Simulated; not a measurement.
# Zn2CdS3: what a guessed cell relaxes into, part 2 of 2

Where does this trial cell of Zn2CdS3 go when cell and atoms are let free?

DFT PBE, scalar-relativistic, plane waves, PAW. Earlier steps stand in the parts before.

## Step 4: Full relaxation

The end of the coarse run is made exact in the group found at a tolerance of 0.06 Å and reduced to its primitive cell.

The input, input.yaml:

```yaml
crystal:
  lattice:
    - [3.9527313166, 0.0, 0.0]
    - [-1.9763656583, 3.4231657345, 0.0]
    - [0.0, 0.0, 9.7631234526]
  atoms:
    - { symbol: Zn, position: [0.0, 0.0, 0.0088419344] }
    - { symbol: Zn, position: [0.6666666667, 0.3333333333, 0.3248440435] }
    - { symbol: Cd, position: [0.3333333333, 0.6666666667, 0.6625796439] }
    - { symbol: S, position: [0.0, 0.0, 0.7686787718] }
    - { symbol: S, position: [0.3333333333, 0.6666666667, 0.401162698] }
    - { symbol: S, position: [0.6666666667, 0.3333333333, 0.0838929083] }
basis:
  ecutwfc: 420
kpoints:
  mp_grid: { grid: [12, 12, 4] }
hamiltonian:
  xc: pbe
scf:
  occupations: { method: gaussian, width: 0.02 }
output:
  forces: true
  stress: true
  eigenvalues: true
relax:
  adjacent_minimum: "off"
  f_tol: 0.01
  max_steps: 80
  cell: { stress_tol: 0.05 }
```

Run with:

```sh
$ dft run input.yaml --threads 1 --pin off --max-ram 2560MiB --backend cpu --events-out ev --progress --plain --runs-dir out
```

What it wrote, cut to the lines that bear on the results:

```text
Warning: RAYON_NUM_THREADS=1 ignored (pool sized by the plan → 1); use --threads N
[...]
Pseudopotentials: kind: paw
Pseudopotential: Zn, paw, valence charge 12, recommended cutoff 420 eV (normal), Zn.paw
Pseudopotential: Cd, paw, valence charge 20, recommended cutoff 420 eV (normal), Cd.paw
Pseudopotential: S, paw, valence charge 6, recommended cutoff 420 eV (normal), S.paw
Functional definition: PBE
[...]
Crystal: 6 atoms, lattice volume = 132.103 Å³
Basis set: ecut = 420 eV, 2589 PW (Γ), exchange–correlation on 54×54×144 points (8 copies of the dense FFT grid, shifted against one another)
Bands: 38, of which v1, the nominal top of the filled ones, is band 31 counted from 1 (30 counted from 0)
Symmetry: 6 space group operations
Space group: P3m1 (ITA 156), of the structure as read, at distance tolerance 5.1e-5 Å
k-points: 69 of 576 (time reversal used)
[...]
--- Band table (eV; the first three rows and the last of 69) ---
[...]
--- Relaxed structure (2 steps of the walk, 2 accepted, 1 SCFs on fresh bases) ---
  F+E_penalty+E_count = -17603.13602983 eV   max|allowed force component| = 6.373e-3 eV/Å   (the final SCF, on the basis selected at the relaxed cell)
  cell:  # Å, volume = 132.1313 Å³
    - [3.950763518354717, -1.275513785912588e-32, 3.597817000082624e-19]
    - [-1.9753817591773586, 3.4214615712399734, -1.798908500041312e-19]
    - [8.88649612590788e-19, -1.5752396962927727e-32, 9.774915731821562]
  atoms:
    - { symbol: Zn, position: [-3.153766906702231e-20, -5.126062562105476e-34, 0.008742334590621206] }
    - { symbol: Zn, position: [0.6666666666666667, 0.33333333333333337, 0.32487796615406617] }
    - { symbol: Cd, position: [0.33333333333333337, 0.6666666666666667, 0.662191777961984] }
    - { symbol: S, position: [4.3928277188405306e-20, 8.751814130423994e-35, 0.7688175026626078] }
    - { symbol: S, position: [0.33333333333333337, 0.6666666666666667, 0.40128372527682427] }
    - { symbol: S, position: [0.6666666666666667, 0.33333333333333337, 0.08408669325389675] }
```

Run time: 1.8 min. Hardware: 1 thread of Arm Neoverse V2, shared host; peak memory 0.54 GiB.

Relaxation path:

| step | E - E(step 1) (eV/cell) | largest force component (eV/Å) | pressure (GPa) | volume (Å³) |
| --- | --- | --- | --- | --- |
| 1 | 0.0000 | 0.0300 | 0.03 | 132.10 |
| 2 | -0.0001 | 0.0064 | 0.00 | 132.13 |
| 3 | -0.0001 | 0.0064 | 0.00 | 132.13 |

Step 1 is the start. Step 3 repeats the geometry before it on a plane-wave basis chosen anew for that cell, so its energy need not be comparable with the rows above.

|  | before | after | change |
| --- | --- | --- | --- |
| a (Å) | 3.953 | 3.951 | 0.0 % |
| b (Å) | 3.953 | 3.951 | 0.0 % |
| c (Å) | 9.763 | 9.775 | +0.1 % |
| volume (Å³/atom) | 22.02 | 22.02 | 0.0 % |
| shortest distance (Å) | 2.345 | 2.345 | 0.0 % |
| space group (0.01 Å) | P3m1 | P3m1 | same |

The run keeps the 6 symmetry operations of the start, so it could not have lowered the symmetry.

## Step 5: A further run, with the input changed

The input, input.yaml:

```yaml
crystal:
  lattice:
    - [3.9507635184, 0.0, 0.0]
    - [-1.9753817592, 3.4214615712, 0.0]
    - [0.0, 0.0, 9.7749157318]
  atoms:
    - { symbol: Zn, position: [0.0, 0.0, 0.0087423346] }
    - { symbol: Zn, position: [0.6666666667, 0.3333333333, 0.3248779662] }
    - { symbol: Cd, position: [0.3333333333, 0.6666666667, 0.662191778] }
    - { symbol: S, position: [0.0, 0.0, 0.7688175027] }
    - { symbol: S, position: [0.3333333333, 0.6666666667, 0.4012837253] }
    - { symbol: S, position: [0.6666666667, 0.3333333333, 0.0840866933] }
basis:
  ecutwfc: 420
kpoints:
  mp_grid: { grid: [12, 12, 4] }
  KSPACING: 0.3
hamiltonian:
  xc: pbe
scf:
  occupations: { method: gaussian, width: 0.02 }
  max_iter: 60
output:
  forces: true
  eigenvalues: true
  stress: true
```

Run with:

```sh
$ dft run input.yaml --threads 1 --pin off --max-ram 2560MiB --backend cpu --events-out ev --progress --plain --runs-dir out
```

What it wrote:

```text
Error: YAML parse error: error: line 17 column 3: unknown field `KSPACING`, expected one of mp_grid, list, band_path, initial_grid, further_shifts
  --> <input>:17:3
   |
15 | kpoints:
16 |   mp_grid: { grid: [12, 12, 4] }
17 |   KSPACING: 0.3
   |   ^ unknown field `KSPACING`, expected one of mp_grid, list, band_path, initial_grid, further_shifts
18 | hamiltonian:
19 |   xc: pbe
   |
```

Wall time 0.02 s (1 thread of Arm Neoverse V2, shared host); peak memory 0.021 GiB.

## Step 6: Diagnosis

Nothing was computed: the input was turned down at the start. The line that matters: «line 17 column 3: unknown field `KSPACING`, expected one of mp_grid, list, band_path, initial_grid, further_shifts»

The suspect setting: kpoints.KSPACING is 0.3. The key belongs to a different code's input format, or to another block.

What to do: delete kpoints.KSPACING.

## Step 7: Results

What follows sums up all 2 parts. Changes of volume or cell count from the first structure of part 1.

| quantity | value |
| --- | --- |
| symmetry at the end (tolerance 0.02 Å) | space group P3m1 (No. 156) |
| conventional cell | a = 3.951 Å, b = 3.951 Å, c = 9.775 Å, α = 90.00°, β = 90.00°, γ = 120.00° |
| volume | 22.02 Å³/atom |
| energy over the elements | -0.74 eV/atom |
| gap on the mesh | 1.41 eV |

The space group P3m1 (No. 156) is kept, and the volume per atom grows by 6.4 % from the first guess. It lies below the elements, which doesn't yet make it stable: competing phases were not computed in this session. No finished test with a distortion of lower symmetry is shown, so the end may be a saddle point.
